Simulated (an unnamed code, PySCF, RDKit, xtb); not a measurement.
# CH5AlF2Si: a search for the lowest isomer, part 3 of 3

Task: start from the formula CH5AlF2Si, draw up candidate structures, narrow them down in stages, and characterise the one that lies lowest at 298.15 K.

xtb, the unnamed code and PySCF; isolated molecules. The steps go on from the part before.

### 12 c347a at CCSD(T)/def2-SVP

Input file input.yaml:

```yaml
crystal:
  periodic: [false, false, false]
  atoms:
    - {symbol: C, position_ang: [-1.780769, 0.363062, 0.237912]}
    - {symbol: Al, position_ang: [-1.511684, 1.911178, 1.365960]}
    - {symbol: F, position_ang: [-2.540847, 3.228773, 1.318873]}
    - {symbol: F, position_ang: [-0.234543, 2.009658, 2.441376]}
    - {symbol: Si, position_ang: [-0.900405, 0.479742, -1.434907]}
    - {symbol: H, position_ang: [-1.409300, -0.538468, 0.770752]}
    - {symbol: H, position_ang: [-2.869574, 0.235637, 0.056478]}
    - {symbol: H, position_ang: [-1.393946, 1.684952, -2.190883]}
    - {symbol: H, position_ang: [-1.134892, -0.743632, -2.280057]}
    - {symbol: H, position_ang: [0.582157, 0.638240, -1.223957]}
basis:
  gaussian: {orbitals: def2-SVP}
magnetization: {spin_polarized: false, initial_magnetization: 0}
correlation: {method: ccsd_t, frozen_orbitals: {H: 0, Al: 5, C: 1, Si: 5, F: 1}}
```

Run with:

```sh
dft run input.yaml --threads 2 --pin off --max-ram 4350MiB --events-out events.jsonl --progress --plain --runs-dir runs
```

The log of the run, shortened:

```text
Warning: RAYON_NUM_THREADS=2 ignored (pool sized by the plan → 2); use --threads N
Functional definition: HF
  name "HF"
[...]
986 factors; integrals over basis functions are off by at most 1.1e-3 eV
[...]
mean field -20961.30277510 eV, -770.3136689035 hartree, gradient 5.2e-7 eV, S^2 0.000000; 0 other end points of the search recorded, 0 dependent functions left out
13 core orbitals not correlated: weight in the atoms' cores, before any rotation towards them, 1.000 or more for the frozen orbitals, at most 0.000 for the correlated occupied ones
reference -20961.30277510 eV, -770.3136689035 hartree; 15, 15 occupied and 75, 75 virtual orbitals, 986 factors
second order -18.46336890 eV of doubles, -0.00000000 eV of singles
cycle   1  -19.00347208 eV  change   -5.4e-1 eV  update   1.0e-1
[...]
cycle   9  -19.57306530 eV  change   -4.8e-6 eV  update   1.2e-5
perturbative correction -0.38710409 eV, -0.0142258130 hartree
Total energy: -20981.26294449 eV, -771.0471915993 hartree
```

Run time: 7.2 s. Hardware: 2 threads of Arm Neoverse V1, shared host.

### 13 Free energies and the winner

Energies in kcal/mol from c347a; G adds the thermal terms to the CCSD(T)/def2-SVP + MP2/def2-TZVPP - MP2/def2-SVP energy. The columns left of the relaxed level are at the tight-binding geometries.

```
label                      SMILES     spin  GFN2-xTB  HF/STO-3G  r2SCAN-D4/def2-SVP  PBE-D3(BJ)/def2-SVP  HF/def2-SVP  MP2/def2-SVP  CCSD(T)/def2-SVP + MP2/def2-TZVPP - MP2/def2-SVP    G  share at equilibrium     T1
c347a     [F][Al]([F])[CH2][SiH3]  singlet       0.0        0.0                 0.0                  0.0          0.0           0.0                                               0.0  0.0                99.6 %  0.013
c464a         C[SiH2][Al]([F])[F]  singlet      -6.3        0.5                 1.3                 -0.6          3.1           4.3                                               2.4  3.3                 0.4 %  0.013
 c087  [F][AlH]1[CH2][SiH2][F]1 ‡  singlet       4.6        0.9                 8.1                  5.2          7.7           7.3                                               8.5  9.4               < 0.1 %  0.012
```

‡ marks the bonded skeleton alone, with all bonds drawn single: no Lewis structure was assigned that passes a check against the bond lengths.

Lowest found: c347a, `[F][Al]([F])[CH2][SiH3]`, a singlet of point group Cs. Bond lengths: C1–Al2 1.934 Å, Al2–F3 1.673 Å, Al2–F4 1.673 Å, C1–Si5 1.894 Å, C1–H6 1.111 Å, C1–H7 1.111 Å, Si5–H8 1.506 Å, Si5–H9 1.505 Å, Si5–H10 1.506 Å. Some angles: C1–Al2–F3 121.9°, C1–Al2–F4 121.9°, F3–Al2–F4 116.2°, Al2–C1–Si5 113.6°, Al2–C1–H6 108.9°, Al2–C1–H7 108.9°, Si5–C1–H6 108.6°, Si5–C1–H7 108.6°, C1–Si5–H8 109.9°, C1–Si5–H9 111.9°.

```xyz
10

C    -1.7808    0.3631    0.2379
Al   -1.5117    1.9112    1.3660
F    -2.5408    3.2288    1.3189
F    -0.2345    2.0097    2.4414
Si   -0.9004    0.4797   -1.4349
H    -1.4093   -0.5385    0.7708
H    -2.8696    0.2356    0.0565
H    -1.3939    1.6850   -2.1909
H    -1.1349   -0.7436   -2.2801
H     0.5822    0.6382   -1.2240
```

### 14 Density, orbitals and dipole (PBE0/def2-TZVPD)

Edit input.yaml of step 12 so:

```diff
@@ -1 +1,3 @@
+basis:
+  gaussian: {orbitals: def2-TZVPD}
 crystal:
@@ -13,5 +15,3 @@
     - {symbol: H, position_ang: [0.582157, 0.638240, -1.223957]}
-basis:
-  gaussian: {orbitals: def2-SVP}
-magnetization: {spin_polarized: false, initial_magnetization: 0}
-correlation: {method: ccsd_t, frozen_orbitals: {H: 0, Al: 5, C: 1, Si: 5, F: 1}}
+hamiltonian: {xc: {name: PBE0}}
+output: {forces: true, orbitals: {seedname: orbitals}}
```

Run with:

```sh
dft run input.yaml --threads 2 --pin off --max-ram 4350MiB --events-out events.jsonl --progress --plain --runs-dir runs
```

The log of the run, shortened:

```text
Warning: RAYON_NUM_THREADS=2 ignored (pool sized by the plan → 2); use --threads N
Functional definition: PBE0
  name "PBE0"
[...]
1413 factors; their error is unknown
[...]
mean field -21021.67331246 eV, -772.5322452310 hartree, gradient 1.3e-5 eV, S^2 0.000000; 0 other end points of the search recorded, 0 dependent functions left out
[...]
reference -21021.67335963 eV, -772.5322469643 hartree; 28, 28 occupied and 220, 220 virtual orbitals, 1413 factors
[...]
Atom 5 at    -1.409300    -0.538468     0.770752 Å, force    -0.168094     0.417636    -0.251106 eV/Å
Atom 6 at    -2.869574     0.235637     0.056478 Å, force     0.506166     0.060313     0.078519 eV/Å
Atom 7 at    -1.393946     1.684952    -2.190883 Å, force     0.095830    -0.249215     0.164821 eV/Å
Atom 8 at    -1.134892    -0.743632    -2.280057 Å, force     0.042520     0.259669     0.194156 eV/Å
Atom 9 at     0.582157     0.638240    -1.223957 Å, force    -0.310228    -0.034305    -0.033820 eV/Å
Dipole moment:    -0.144841    -0.449293    -0.190787 e Å
```

Wall time 9.6 s (2 threads of Arm Neoverse V1, shared host); peak memory 0.75 GiB.

### 15 Frequencies after a tight-binding relaxation (GFN2-xTB)

Input file start.xyz:

```xyz
10
c347a
C     -1.780769     0.363062     0.237912
Al    -1.511684     1.911178     1.365960
F     -2.540847     3.228773     1.318873
F     -0.234543     2.009658     2.441376
Si    -0.900405     0.479742    -1.434907
H     -1.409300    -0.538468     0.770752
H     -2.869574     0.235637     0.056478
H     -1.393946     1.684952    -2.190883
H     -1.134892    -0.743632    -2.280057
H      0.582157     0.638240    -1.223957
```

Run with:

```sh
xtb start.xyz --gfn 2 --ohess tight
```

The log of the run, shortened:

```text
[...]
         ::                     SUMMARY                     ::
         :::::::::::::::::::::::::::::::::::::::::::::::::::::
         :: total energy             -17.113038240901 Eh    ::
         :: gradient norm              0.000086998125 Eh/a0 ::
         :: HOMO-LUMO gap              4.173981465620 eV    ::
         ::.................................................::
         :: SCC energy               -17.221620095536 Eh    ::
         :: -> isotropic ES            0.069437159543 Eh    ::
         :: -> anisotropic ES          0.004163422396 Eh    ::
         :: -> anisotropic XC         -0.000703637264 Eh    ::
         :: -> dispersion             -0.005376280432 Eh    ::
         :: repulsion energy           0.108581854635 Eh    ::
         :: add. restraining           0.000000000000 Eh    ::
         :: total charge               0.000000000000 e     ::
         :::::::::::::::::::::::::::::::::::::::::::::::::::::
[...]
          | TOTAL ENERGY              -17.113038240901 Eh   |
          | TOTAL ENTHALPY            -17.050944475977 Eh   |
          | TOTAL FREE ENERGY         -17.091870896243 Eh   |
          | GRADIENT NORM               0.000087043023 Eh/α |
[...]
```

### 16 Electronic excitations (TD-B3LYP/def2-SVPD)

An in-house driver calls PySCF's response routines at TD-B3LYP/def2-SVPD; it has no typed input.

The log of the run:

```text
coarse grid: 9608 points
cycle   1  E = -772.3560505821  dE = -1.849e-02  |g| = 8.559e-01  |ddm| = 3.350e+00
cycle   2  E = -772.0900620968  dE =  2.660e-01  |g| = 1.537e+00  |ddm| = 1.722e+00
cycle   3  E = -772.4927683185  dE = -4.027e-01  |g| = 1.064e-01  |ddm| = 1.011e+00
cycle   4  E = -772.4949473730  dE = -2.179e-03  |g| = 4.933e-02  |ddm| = 1.480e-01
cycle   5  E = -772.4955928214  dE = -6.454e-04  |g| = 4.835e-03  |ddm| = 5.827e-02
cycle   6  E = -772.4956000795  dE = -7.258e-06  |g| = 8.297e-04  |ddm| = 7.946e-03
final grid: 85096 points
cycle   7  E = -772.5964535328  dE = -1.357e-05  |g| = 4.623e-03  |ddm| = 2.755e-02
cycle   8  E = -772.5964462267  dE =  7.306e-06  |g| = 7.593e-03  |ddm| = 9.704e-03
cycle   9  E = -772.5964580882  dE = -1.186e-05  |g| = 3.724e-04  |ddm| = 5.962e-03
cycle  10  E = -772.5964581154  dE = -2.717e-08  |g| = 1.448e-04  |ddm| = 5.427e-04
cycle  11  E = -772.5964581201  dE = -4.668e-09  |g| = 3.478e-05  |ddm| = 1.617e-04
cycle  12  E = -772.5964581204  dE = -3.342e-10  |g| = 7.849e-06  |ddm| = 5.008e-05
converged SCF energy = -772.5964581204

Static polarisability (au): isotropic 63.461, principal 57.400 58.202 74.782

Singlet excitations
state   eV       nm        f      main configurations
  1   6.7108    184.8   0.07216   H->L 0.95
  2   7.0677    175.4   0.15416   H->L+1 0.92
  3   7.2924    170.0   0.04906   H-1->L 0.91
  4   7.3575    168.5   0.00109   H-2->L 0.91
  5   7.6883    161.3   0.05908   H-1->L+1 0.91
  6   7.7585    159.8   0.00117   H-2->L+1 0.91
  7   8.2278    150.7   0.01762   H->L+2 0.97
  8   8.4042    147.5   0.11172   H-3->L 0.93

Triplet excitations (Tamm-Dancoff, eV): 6.1583 6.4277 7.0404
```

The roots found:

```
excited state  energy (eV)  strength
            1        6.711    0.0722
            2        7.068    0.1542
            3        7.292    0.0491
            4        7.357    0.0011
            5        7.688    0.0591
            6        7.758    0.0012
            7        8.228    0.0176
            8        8.404    0.1117
```

### 17 NMR shieldings (GIAO PBE0/pcSseg-1)

An in-house driver calls PySCF's response routines at GIAO PBE0/pcSseg-1; it has no typed input.

The log of the run:

```text
coarse grid: 9608 points
cycle   1  E = -772.1971001267  dE = -1.354e-02  |g| = 8.626e-01  |ddm| = 2.805e+00
cycle   2  E = -772.0368630567  dE =  1.602e-01  |g| = 1.366e+00  |ddm| = 1.287e+00
cycle   3  E = -772.3235006841  dE = -2.866e-01  |g| = 7.424e-02  |ddm| = 7.889e-01
cycle   4  E = -772.3244369986  dE = -9.363e-04  |g| = 3.902e-02  |ddm| = 8.058e-02
cycle   5  E = -772.3248166911  dE = -3.797e-04  |g| = 4.062e-03  |ddm| = 3.265e-02
cycle   6  E = -772.3248201473  dE = -3.456e-06  |g| = 6.366e-04  |ddm| = 4.394e-03
final grid: 85096 points
cycle   7  E = -772.3646249281  dE = -2.295e-05  |g| = 4.678e-03  |ddm| = 1.100e-02
cycle   8  E = -772.3646203642  dE =  4.564e-06  |g| = 6.164e-03  |ddm| = 8.351e-03
cycle   9  E = -772.3646304806  dE = -1.012e-05  |g| = 4.122e-04  |ddm| = 4.944e-03
cycle  10  E = -772.3646304993  dE = -1.873e-08  |g| = 2.078e-04  |ddm| = 3.301e-04
cycle  11  E = -772.3646305054  dE = -6.085e-09  |g| = 2.457e-05  |ddm| = 1.092e-04
cycle  12  E = -772.3646305055  dE = -8.458e-11  |g| = 5.501e-06  |ddm| = 2.544e-05
converged SCF energy = -772.3646305055

GIAO shielding tensors (ppm)
atom      isotropic    diamagn.    paramagn.     s11        s22        s33       span
  0 C      204.765     258.104     -53.339    191.398    210.198    212.699     21.301
  1 Al     450.793     792.525    -341.732    389.125    417.299    545.956    156.831
  2 F      334.142     467.682    -133.541    250.322    311.077    441.026    190.704
  3 F      334.144     470.604    -136.460    250.315    311.107    441.011    190.696
  4 Si     420.636     879.539    -458.903    391.524    402.760    467.623     76.099
  5 H       31.478      32.767      -1.288     26.195     28.303     39.937     13.742
  6 H       31.478      28.421       3.058     26.193     28.303     39.939     13.746
  7 H       26.987      28.443      -1.456     23.523     25.548     31.890      8.367
  8 H       26.827      28.334      -1.508     23.274     24.663     32.544      9.270
  9 H       26.987      29.494      -2.508     23.521     25.550     31.888      8.367
```

Isotropic shieldings, averaged over atoms that the bond graph makes equivalent (absolute, not shifts):

```
      atoms  shielding (ppm)
         C1            204.8
        Al2            450.8
     F3, F4            334.1
        Si5            420.6
     H6, H7            31.48
H8, H9, H10            26.93
```

### 18 The cation at the same geometry (PBE0/def2-TZVPD)

Edit input.yaml of step 14 so:

```diff
@@ -1,3 +1 @@
-basis:
-  gaussian: {orbitals: def2-TZVPD}
 crystal:
@@ -15,3 +13,6 @@
     - {symbol: H, position_ang: [0.582157, 0.638240, -1.223957]}
+basis:
+  gaussian: {orbitals: def2-TZVPD}
+total_charge: 1
+magnetization: {spin_polarized: true, initial_magnetization: 1}
 hamiltonian: {xc: {name: PBE0}}
-output: {forces: true, orbitals: {seedname: orbitals}}
```

Run with:

```sh
dft run input.yaml --threads 2 --pin off --max-ram 4350MiB --events-out events.jsonl --progress --plain --runs-dir runs
```

The log of the run, shortened:

```text
Warning: RAYON_NUM_THREADS=2 ignored (pool sized by the plan → 2); use --threads N
[... 2 set-up lines as earlier in the session ...]
[...]
1413 factors; their error is unknown
[...]
mean field -21010.60977146 eV, -772.1256675984 hartree, gradient 3.2e-5 eV, S^2 0.760347; 4 other end points of the search recorded, 0 dependent functions left out
reference -21010.60981534 eV, -772.1256692108 hartree; 28, 27 occupied and 220, 221 virtual orbitals, 1413 factors
Total energy: -21010.60981534 eV, -772.1256692108 hartree
```

Wall time 23 s (2 threads of Arm Neoverse V1, shared host); peak memory 0.9 GiB.

Difference from the parent: 11.06 eV.

### 19 The anion at the same geometry (PBE0/def2-TZVPD)

Edit input.yaml of step 18 so:

```diff
@@ -1 +1,4 @@
+basis:
+  gaussian:
+    orbitals: def2-TZVPD
 crystal:
@@ -13,6 +16,9 @@
     - {symbol: H, position_ang: [0.582157, 0.638240, -1.223957]}
-basis:
-  gaussian: {orbitals: def2-TZVPD}
-total_charge: 1
-magnetization: {spin_polarized: true, initial_magnetization: 1}
-hamiltonian: {xc: {name: PBE0}}
+total_charge: -1
+magnetization:
+  spin_polarized: true
+  initial_magnetization: 1
+hamiltonian:
+  xc: {name: PBE0}
+scf:
+  lower_state_search: off
```

Run with:

```sh
dft run input.yaml --threads 2 --pin off --max-ram 4350MiB --events-out events.jsonl --progress --plain --runs-dir runs
```

The log of the run, shortened:

```text
Warning: RAYON_NUM_THREADS=2 ignored (pool sized by the plan → 2); use --threads N
[... 2 set-up lines as earlier in the session ...]
[...]
1413 factors; their error is unknown
[...]
mean field -21021.55052357 eV, -772.5277328226 hartree, gradient 7.8e-6 eV, S^2 0.751301; 0 other end points of the search recorded, 0 dependent functions left out
reference -21021.55057300 eV, -772.5277346391 hartree; 29, 28 occupied and 219, 220 virtual orbitals, 1413 factors
Total energy: -21021.55057300 eV, -772.5277346391 hartree
Checks for a lower state left out: stability, starts, cluster_reference, orbital_swaps, neighbouring_geometries, increment
```

Run time: 11 s. Hardware: 2 threads of Arm Neoverse V1, shared host; peak memory 0.81 GiB.

Parent less the species with the added electron: -0.12 eV. The extra electron isn't bound at this geometry, so the number measures the basis, not the molecule.

### 20 The triplet at the same geometry (PBE0/def2-TZVPD)

Input file input.yaml:

```yaml
crystal:
  periodic: [false, false, false]
  atoms:
    - symbol: C
      position_ang: [-1.780769, 0.363062, 0.237912]
    - symbol: Al
      position_ang: [-1.511684, 1.911178, 1.365960]
    - symbol: F
      position_ang: [-2.540847, 3.228773, 1.318873]
    - symbol: F
      position_ang: [-0.234543, 2.009658, 2.441376]
    - symbol: Si
      position_ang: [-0.900405, 0.479742, -1.434907]
    - symbol: H
      position_ang: [-1.409300, -0.538468, 0.770752]
    - symbol: H
      position_ang: [-2.869574, 0.235637, 0.056478]
    - symbol: H
      position_ang: [-1.393946, 1.684952, -2.190883]
    - symbol: H
      position_ang: [-1.134892, -0.743632, -2.280057]
    - symbol: H
      position_ang: [0.582157, 0.638240, -1.223957]
basis:
  gaussian:
    orbitals: def2-TZVPD
magnetization:
  spin_polarized: true
  initial_magnetization: 2
hamiltonian:
  xc: pbe0
```

Run with:

```sh
dft run input.yaml --threads 2 --pin off --max-ram 4350MiB --events-out events.jsonl --progress --plain --runs-dir runs
```

The log of the run, shortened:

```text
Warning: RAYON_NUM_THREADS=2 ignored (pool sized by the plan → 2); use --threads N
[... 2 set-up lines as earlier in the session ...]
[...]
1413 factors; their error is unknown
[...]
mean field -21015.40785222 eV, -772.3019938140 hartree, gradient 2.0e-5 eV, S^2 2.007455; 5 other end points of the search recorded, 0 dependent functions left out
reference -21015.40791257 eV, -772.3019960320 hartree; 29, 27 occupied and 219, 221 virtual orbitals, 1413 factors
Total energy: -21015.40791257 eV, -772.3019960320 hartree
```

It took 54 s on 2 threads of Arm Neoverse V1, shared host; peak memory 1.3 GiB.

It lies 6.27 eV above the singlet.

### 21 Summary of results

The summary covers parts 1 to 3.

| quantity | value |
| --- | --- |
| lowest structure found | [F][Al]([F])[CH2][SiH3], singlet, Cs |
| next finalist | C[SiH2][Al]([F])[F], singlet, 3.3 kcal/mol higher in G |
| share at equilibrium, among the finalists | 99.6 % |
| funnel | 58 starts, 46 minima at GFN2-xTB, 13 screening runs, 1 rescued, 3 relaxed, 3 ranked |
| harmonic wavenumbers, lowest and highest (PBE-D3(BJ)/def2-SVP) | 31 and 3064 cm⁻¹ |
| rotational constants, same geometry | 0.16, 0.05042, 0.04307 cm⁻¹ |
| dipole moment (PBE0/def2-TZVPD) | 2.45 D |
| HOMO energy (PBE0/def2-TZVPD) | -9.02 eV |
| LUMO energy (PBE0/def2-TZVPD) | -1.11 eV |
| HOMO–LUMO gap (PBE0/def2-TZVPD) | 7.91 eV |
| lowest excitation (TD-B3LYP/def2-SVPD) | 6.71 eV (f = 0.072) |
| strongest of the states computed, same level | 7.07 eV (f = 0.154) |
| lowest triplet excitation, same level, Tamm-Dancoff | 6.16 eV |
| vertical ionisation energy | 11.06 eV |
| vertical electron affinity | -0.12 eV (unbound: the value depends on the basis) |
| vertical triplet less singlet | +6.27 eV |

The lowest structure found is `[F][Al]([F])[CH2][SiH3]`. The margin of 3.3 kcal/mol over the next finalist is beyond the usual error of the last level; it says nothing of structures that weren't ranked. HF/STO-3G, r2SCAN-D4/def2-SVP, HF/def2-SVP and MP2/def2-SVP already put its bonding pattern lowest among the structures in one piece; GFN2-xTB favours the singlet [CH3][SiH][AlH]([F])[F] ‡ (c251a, not a finalist); PBE-D3(BJ)/def2-SVP favours the singlet C[SiH2][Al]([F])[F]. The search is not exhaustive (a finite list of starts, one conformer a finalist), so a lower isomer can't be ruled out. Patterns outside the rules of the enumeration were met only by chance. The lowest isomer need not be the one that is made and kept in a bottle, which depends on barriers.

‡ marks the bonded skeleton alone, with all bonds drawn single: no Lewis structure was assigned that passes a check against the bond lengths.
